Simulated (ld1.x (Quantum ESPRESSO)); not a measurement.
# Pseudopotential generation for As: ultrasoft, PBE, part 2 of 2

Do these settings give a usable potential? It is generated, then checked for transferability, scattering, ghosts and hardness.

ld1.x (Quantum ESPRESSO) 7.5; PBE, scalar-relativistic. Step numbers count through all parts.

**3. Transferability test**

Input file As.test.in:

```
 &input
   title='As', zed=33., rel=1, dft='PBE', iswitch=2,
   config='[Ar] 3d10 4s2 4p3'
 /
 &test
   file_pseudo='As.UPF', nconf=8,
   configts(1)='3d10 4s2 4p3',
   configts(2)='3d10 4s2 4p2',
   configts(3)='3d10 4s2 4p1',
   configts(4)='3d10 4s2 4p0',
   configts(5)='3d10 4s1 4p4',
   configts(6)='3d10 4s2 4p3.3',
   configts(7)='3d10 4s0 4p5',
   configts(8)='3d10 4s2 4p2.5'
 /
```

On the command line:

```bash
ld1.x < As.test.in > As.test.out
```

As.test.out, the pseudopotential blocks:

```text
     ---------------------- Testing the pseudopotential ----------------------

     As
     scalar relativistic calculation

     atomic number is 33.00   valence charge is 15.00
     dft =PBE   lsd =0 sic =0 latt =0  beta=0.20 tr2=1.0E-14
     mesh =1209 r(mesh) =  99.83237 xmin = -7.00 dx = 0.01250

     n l     nl             e AE (Ry)        e PS (Ry)    De AE-PS (Ry)
     3 2     3D   1(10.00)       -2.98741       -2.98741        0.00001
     1 0     4S   1( 2.00)       -1.06528       -1.06529        0.00001
     2 1     4P   1( 3.00)       -0.38182       -0.38182       -0.00000

     eps = 7.8E-17  iter =  6

     Etot =   -4521.616832 Ry,   -2260.808416 Ha,  -61519.731037 eV
     Etotps =  -298.775988 Ry,    -149.387994 Ha,   -4065.054402 eV

     Ekin =      72.799643 Ry,      36.399821 Ha,     990.489595 eV
     Encl =    -582.830140 Ry,    -291.415070 Ha,   -7929.808031 eV
     Ehrt =     198.859293 Ry,      99.429646 Ha,    2705.618509 eV
     Ecxc =    -109.870801 Ry,     -54.935401 Ha,   -1494.868403 eV
     (Ecc =     -70.775981 Ry,     -35.387990 Ha,    -962.956273 eV)
     Epseu=     122.266018 Ry,      61.133009 Ha,    1663.513927 eV

     ---------------------- End of pseudopotential test ----------------------

     ---------------------- Testing the pseudopotential ----------------------

     As
     scalar relativistic calculation

     atomic number is 33.00   valence charge is 15.00
     dft =PBE   lsd =0 sic =0 latt =0  beta=0.20 tr2=1.0E-14
     mesh =1209 r(mesh) =  99.83237 xmin = -7.00 dx = 0.01250

     n l     nl             e AE (Ry)        e PS (Ry)    De AE-PS (Ry)
     3 2     3D   1(10.00)       -3.70427       -3.70469        0.00042
     1 0     4S   1( 2.00)       -1.71657       -1.71657        0.00001
     2 1     4P   1( 2.00)       -0.98044       -0.98043       -0.00000

     eps = 2.3E-16  iter =  9

     Etot =   -4520.944389 Ry,   -2260.472195 Ha,  -61510.581986 eV
     Etotps =  -298.103450 Ry,    -149.051725 Ha,   -4055.904066 eV
     dEtot_ae =       0.672443 Ry
     dEtot_ps =       0.672537 Ry,   Delta E=      -0.000094 Ry

     Ekin =      72.463294 Ry,      36.231647 Ha,     985.913337 eV
     Encl =    -572.036683 Ry,    -286.018342 Ha,   -7782.955566 eV
     Ehrt =     188.736549 Ry,      94.368274 Ha,    2567.891563 eV
     Ecxc =    -109.357557 Ry,     -54.678779 Ha,   -1487.885367 eV
     (Ecc =     -70.775981 Ry,     -35.387990 Ha,    -962.956273 eV)
     Epseu=     122.090948 Ry,      61.045474 Ha,    1661.131966 eV

     ---------------------- End of pseudopotential test ----------------------

     ---------------------- Testing the pseudopotential ----------------------

     As
     scalar relativistic calculation

     atomic number is 33.00   valence charge is 15.00
     dft =PBE   lsd =0 sic =0 latt =0  beta=0.20 tr2=1.0E-14
     mesh =1209 r(mesh) =  99.83237 xmin = -7.00 dx = 0.01250

     n l     nl             e AE (Ry)        e PS (Ry)    De AE-PS (Ry)
     3 2     3D   1(10.00)       -4.55237       -4.55405        0.00167
     1 0     4S   1( 2.00)       -2.45831       -2.45838        0.00008
     2 1     4P   1( 1.00)       -1.66610       -1.66614        0.00004

     eps = 4.5E-15  iter = 15

     Etot =   -4519.627442 Ry,   -2259.813721 Ha,  -61492.664003 eV
     Etotps =  -296.786300 Ry,    -148.393150 Ha,   -4037.983324 eV
     dEtot_ae =       1.989390 Ry
     dEtot_ps =       1.989688 Ry,   Delta E=      -0.000297 Ry

     Ekin =      71.981064 Ry,      35.990532 Ha,     979.352272 eV
     Encl =    -559.212729 Ry,    -279.606365 Ha,   -7608.476784 eV
     Ehrt =     177.551201 Ry,      88.775601 Ha,    2415.707161 eV
     Ecxc =    -108.758617 Ry,     -54.379309 Ha,   -1479.736373 eV
     (Ecc =     -70.775981 Ry,     -35.387990 Ha,    -962.956273 eV)
     Epseu=     121.652781 Ry,      60.826390 Ha,    1655.170400 eV

     ---------------------- End of pseudopotential test ----------------------

     ---------------------- Testing the pseudopotential ----------------------

     As
     scalar relativistic calculation

     atomic number is 33.00   valence charge is 15.00
     dft =PBE   lsd =0 sic =0 latt =0  beta=0.20 tr2=1.0E-14
     mesh =1209 r(mesh) =  99.83237 xmin = -7.00 dx = 0.01250

     n l     nl             e AE (Ry)        e PS (Ry)    De AE-PS (Ry)
     3 2     3D   1(10.00)       -5.50623       -5.51051        0.00428
     1 0     4S   1( 2.00)       -3.26556       -3.26592        0.00036
     2 1     4P   1( 0.00)       -2.41608       -2.41633        0.00025

     eps = 2.3E-15  iter = 12

     Etot =   -4517.591313 Ry,   -2258.795657 Ha,  -61464.961066 eV
     Etotps =  -294.749752 Ry,    -147.374876 Ha,   -4010.274678 eV
     dEtot_ae =       4.025519 Ry
     dEtot_ps =       4.026235 Ry,   Delta E=      -0.000717 Ry

     Ekin =      71.396704 Ry,      35.698352 Ha,     971.401649 eV
     Encl =    -544.718768 Ry,    -272.359384 Ha,   -7411.276397 eV
     Ehrt =     165.805521 Ry,      82.902761 Ha,    2255.899041 eV
     Ecxc =    -108.114588 Ry,     -54.057294 Ha,   -1470.973907 eV
     (Ecc =     -70.775981 Ry,     -35.387990 Ha,    -962.956273 eV)
     Epseu=     120.881378 Ry,      60.440689 Ha,    1644.674936 eV

     ---------------------- End of pseudopotential test ----------------------

     ---------------------- Testing the pseudopotential ----------------------

     As
     scalar relativistic calculation

     atomic number is 33.00   valence charge is 15.00
     dft =PBE   lsd =0 sic =0 latt =0  beta=0.20 tr2=1.0E-14
     mesh =1209 r(mesh) =  99.83237 xmin = -7.00 dx = 0.01250

     n l     nl             e AE (Ry)        e PS (Ry)    De AE-PS (Ry)
     3 2     3D   1(10.00)       -3.10880       -3.10986        0.00105
     1 0     4S   1( 1.00)       -1.12970       -1.12977        0.00007
     2 1     4P   1( 4.00)       -0.42908       -0.42908       -0.00000

     eps = 5.4E-15  iter =  9

     Etot =   -4520.924689 Ry,   -2260.462344 Ha,  -61510.313946 eV
     Etotps =  -298.083752 Ry,    -149.041876 Ha,   -4055.636060 eV
     dEtot_ae =       0.692143 Ry
     dEtot_ps =       0.692235 Ry,   Delta E=      -0.000092 Ry

     Ekin =      73.464109 Ry,      36.732055 Ha,     999.530129 eV
     Encl =    -580.956750 Ry,    -290.478375 Ha,   -7904.319263 eV
     Ehrt =     197.342347 Ry,      98.671173 Ha,    2684.979409 eV
     Ecxc =    -109.767079 Ry,     -54.883539 Ha,   -1493.457189 eV
     (Ecc =     -70.775981 Ry,     -35.387990 Ha,    -962.956273 eV)
     Epseu=     121.833621 Ry,      60.916810 Ha,    1657.630853 eV

     ---------------------- End of pseudopotential test ----------------------

     ---------------------- Testing the pseudopotential ----------------------

     As
     scalar relativistic calculation

     atomic number is 33.00   valence charge is 15.00
     dft =PBE   lsd =0 sic =0 latt =0  beta=0.20 tr2=1.0E-14
     mesh =1209 r(mesh) =  99.83237 xmin = -7.00 dx = 0.01250

     n l     nl             e AE (Ry)        e PS (Ry)    De AE-PS (Ry)
     3 2     3D   1(10.00)       -2.80484       -2.80483       -0.00001
     1 0     4S   1( 2.00)       -0.89417       -0.89417        0.00001
     2 1     4P   1( 3.30)       -0.22500       -0.22500        0.00000

     eps = 2.0E-15  iter =  8

     Etot =   -4521.707525 Ry,   -2260.853762 Ha,  -61520.964971 eV
     Etotps =  -298.866694 Ry,    -149.433347 Ha,   -4066.288528 eV
     dEtot_ae =      -0.090693 Ry
     dEtot_ps =      -0.090707 Ry,   Delta E=       0.000014 Ry

     Ekin =      72.864485 Ry,      36.432243 Ha,     991.371824 eV
     Encl =    -585.571830 Ry,    -292.785915 Ha,   -7967.110627 eV
     Ehrt =     201.560853 Ry,     100.780426 Ha,    2742.375107 eV
     Ecxc =    -109.999330 Ry,     -54.999665 Ha,   -1496.617132 eV
     (Ecc =     -70.775981 Ry,     -35.387990 Ha,    -962.956273 eV)
     Epseu=     122.279129 Ry,      61.139564 Ha,    1663.692301 eV

     ---------------------- End of pseudopotential test ----------------------

     ---------------------- Testing the pseudopotential ----------------------

     As
     scalar relativistic calculation

     atomic number is 33.00   valence charge is 15.00
     dft =PBE   lsd =0 sic =0 latt =0  beta=0.20 tr2=1.0E-14
     mesh =1209 r(mesh) =  99.83237 xmin = -7.00 dx = 0.01250

     n l     nl             e AE (Ry)        e PS (Ry)    De AE-PS (Ry)
     3 2     3D   1(10.00)       -3.22368       -3.22586        0.00218
     1 0     4S   1( 0.00)       -1.18898       -1.18912        0.00014
     2 1     4P   1( 5.00)       -0.47285       -0.47285        0.00000

     eps = 6.4E-15  iter = 11

     Etot =   -4520.216237 Ry,   -2260.108119 Ha,  -61500.674977 eV
     Etotps =  -297.375155 Ry,    -148.687577 Ha,   -4045.995099 eV
     dEtot_ae =       1.400595 Ry
     dEtot_ps =       1.400833 Ry,   Delta E=      -0.000238 Ry

     Ekin =      74.162188 Ry,      37.081094 Ha,    1009.027971 eV
     Encl =    -579.178495 Ry,    -289.589248 Ha,   -7880.124871 eV
     Ehrt =     195.929842 Ry,      97.964921 Ha,    2665.761305 eV
     Ecxc =    -109.675838 Ry,     -54.837919 Ha,   -1492.215788 eV
     (Ecc =     -70.775981 Ry,     -35.387990 Ha,    -962.956273 eV)
     Epseu=     121.387148 Ry,      60.693574 Ha,    1651.556284 eV

     ---------------------- End of pseudopotential test ----------------------

     ---------------------- Testing the pseudopotential ----------------------

     As
     scalar relativistic calculation

     atomic number is 33.00   valence charge is 15.00
     dft =PBE   lsd =0 sic =0 latt =0  beta=0.20 tr2=1.0E-14
     mesh =1209 r(mesh) =  99.83237 xmin = -7.00 dx = 0.01250

     n l     nl             e AE (Ry)        e PS (Ry)    De AE-PS (Ry)
     3 2     3D   1(10.00)       -3.32709       -3.32723        0.00013
     1 0     4S   1( 2.00)       -1.37738       -1.37738        0.00000
     2 1     4P   1( 2.50)       -0.66826       -0.66826       -0.00000

     eps = 5.4E-15  iter =  8

     Etot =   -4521.355539 Ry,   -2260.677769 Ha,  -61516.175960 eV
     Etotps =  -298.514653 Ry,    -149.257327 Ha,   -4061.498762 eV
     dEtot_ae =       0.261293 Ry
     dEtot_ps =       0.261335 Ry,   Delta E=      -0.000041 Ry

     Ekin =      72.652674 Ry,      36.326337 Ha,     988.489981 eV
     Encl =    -577.720983 Ry,    -288.860492 Ha,   -7860.294411 eV
     Ehrt =     193.975033 Ry,      96.987516 Ha,    2639.164770 eV
     Ecxc =    -109.628041 Ry,     -54.814020 Ha,   -1491.565484 eV
     (Ecc =     -70.775981 Ry,     -35.387990 Ha,    -962.956273 eV)
     Epseu=     122.206665 Ry,      61.103332 Ha,    1662.706382 eV

     ---------------------- End of pseudopotential test ----------------------
```

Energies count from the reference configuration 3d10 4s2 4p3; the error is all-electron less pseudo.

```tsv
valence configuration	charge	ΔE all-electron (eV)	error AE − PS (meV)
3d10 4s2 4p2	+1	9.149	-1.3
3d10 4s2 4p1	+2	27.067	-4.0
3d10 4s2 4p0	+3	54.770	-9.8
3d10 4s1 4p4	0	9.417	-1.3
3d10 4s2 4p3.3	-0.3	-1.234	+0.2
3d10 4s0 4p5	0	19.056	-3.2
3d10 4s2 4p2.5	+0.5	3.555	-0.6
```

**4. Does it scatter like the atom?**

Taken from the files of the generation run. The phase is arctan(r·u′/u) with u = r·R, unwrapped, with energies in Ry. A pole is an energy at which the radial function vanishes at the test radius. The pseudo phase is shifted by a multiple of π to meet the all-electron one at the reference energy. Levels narrower than the energy grid can be missing from the poles. The last column is the largest difference on the grid between −1 and +1 Ry.

```tsv
channel	radius (bohr)	reference (Ry)	poles AE	poles PS	window around the reference with phases within 0.05 rad (Ry)	largest difference near zero (rad)
s	1.75	-1.07	3.43	3.42	the whole range	0.000
p	1.75	-0.38	none	-4.59	above -4.5	0.000
d	1.75	-2.99	-2.82	-2.82	the whole range	0.000
```

Phases (rad) along the scan:

| E (Ry) | p AE | p PS | d AE | d PS |
| --- | --- | --- | --- | --- |
| -5.00 | 1.279 | 4.407 | 1.297 | 1.297 |
| -4.48 | 1.258 | 1.292 | 1.270 | 1.270 |
| -3.96 | 1.231 | 1.235 | 1.222 | 1.222 |
| -3.44 | 1.198 | 1.199 | 1.061 | 1.060 |
| -2.92 | 1.155 | 1.156 | -1.435 | -1.435 |
| -2.40 | 1.098 | 1.098 | -1.753 | -1.753 |
| -1.88 | 1.016 | 1.016 | -1.825 | -1.825 |
| -1.36 | 0.893 | 0.892 | -1.873 | -1.873 |
| -0.84 | 0.691 | 0.691 | -1.918 | -1.918 |
| -0.32 | 0.346 | 0.346 | -1.970 | -1.970 |
| 0.20 | -0.172 | -0.172 | -2.036 | -2.036 |
| 0.72 | -0.673 | -0.673 | -2.127 | -2.127 |
| 1.24 | -0.996 | -0.996 | -2.263 | -2.263 |
| 1.76 | -1.186 | -1.186 | -2.482 | -2.483 |
| 2.28 | -1.304 | -1.304 | -2.849 | -2.851 |
| 2.80 | -1.384 | -1.384 | -3.368 | -3.371 |
| 3.32 | -1.442 | -1.441 | -3.839 | -3.844 |
| 3.84 | -1.486 | -1.485 | -4.139 | -4.144 |
| 4.36 | -1.522 | -1.520 | -4.319 | -4.324 |
| 4.88 | -1.552 | -1.549 | -4.433 | -4.438 |

**5. Plane-wave convergence, by spherical Bessel functions**

This step uses the generator's waves and projectors in a separate script. Basis: spherical Bessel functions vanishing at 20 bohr, q² up to the cutoff; potential fixed at the reference.

All-electron valence levels (Ry): 4s -1.0653, 4p -0.3818, 3d -2.9874. The lowest levels of each channel (Ry) by cutoff; the last column sums, over occupied levels, occupation times the distance from the level at 400 Ry. A positive value at high cutoff is not a bound level.

| cutoff (Ry) | s #1 | s #2 | p #1 | p #2 | d #1 | f #1 | Σ f·Δε (mRy) |
| --- | --- | --- | --- | --- | --- | --- | --- |
| 8 | -1.0548 | -0.0339 | -0.3792 | 0.0259 | 0.0533 | 0.1127 | 30436.0 |
| 18 | -1.0653 | -0.0347 | -0.3810 | 0.0258 | -1.0546 | 0.1127 | 19330.9 |
| 30 | -4.6397 | -1.0652 | -0.3826 | -0.2203 | -2.2792 | 0.1127 | 7085.1 |
| 50 | -11.2630 | -1.0653 | -3.1543 | -0.3818 | -2.9106 | 0.1127 | 768.4 |
| 70 | -12.5292 | -1.0653 | -3.7192 | -0.3818 | -2.9789 | 0.1127 | 85.6 |
| 110 | -12.9550 | -1.0653 | -3.9415 | -0.3818 | -2.9864 | 0.1127 | 10.4 |
| 120 | -12.9744 | -1.0653 | -3.9505 | -0.3818 | -2.9867 | 0.1127 | 6.8 |
| 160 | -12.9921 | -1.0653 | -3.9578 | -0.3818 | -2.9873 | 0.1127 | 1.4 |
| 200 | -12.9933 | -1.0653 | -3.9584 | -0.3818 | -2.9874 | 0.1127 | 0.5 |
| 260 | -12.9935 | -1.0653 | -3.9585 | -0.3819 | -2.9874 | 0.1127 | 0.2 |
| 400 | -12.9935 | -1.0653 | -3.9585 | -0.3819 | -2.9874 | 0.1127 | 0.0 |

The sum stays within 10 mRy from 120 Ry and within 1 mRy from 200 Ry. The sum leaves out empty levels, which can need more. Ghost test: ghost states, bound below the all-electron valence or empty levels of the same l: s at -176.8 eV, p at -53.9 eV.

**6. Results**

This closing draws on all 2 parts.

```
                                                quantity                            value
               cutoffs for 10 and 1 mRy, occupied levels                120 Ry and 200 Ry
                                            bound ghosts  s at -176.79 eV, p at -53.86 eV
                            largest test error (AE − PS)       -9.8 meV, for 3d10 4s2 4p0
largest phase difference near zero energy, channels read                        0.000 rad
         lowest eigenvalue of the overlap (Bessel basis)                        0.232 (d)
               density cutoff estimated by the generator                           523 Ry
```

**Reading.** It has a bound ghost (s, p), a state that the atom doesn't have, and that rules the file out. By total energies transferability is good: the largest error is 9.8 meV on 54.8 eV, for 3d10 4s2 4p0. Atomic tests can pass in spite of a ghost, since they solve only for the levels asked. By its cutoff, 120 Ry for the looser tolerance, it is hard. The slowest occupied level is 3d: taken alone it needs 120 Ry to come within 1 mRy, against 30 Ry for 4s. Near zero energy the phases of the channels with partial waves agree within 0.001 rad. The pseudo curves have a pole with no partner nearby in the atom's: p at -4.59 Ry. All of this concerns the isolated atom, not yet a solid.

The run behind this took 3.5 s of wall time on one thread of Intel Xeon Platinum 8559C. The machine was shared with other jobs.
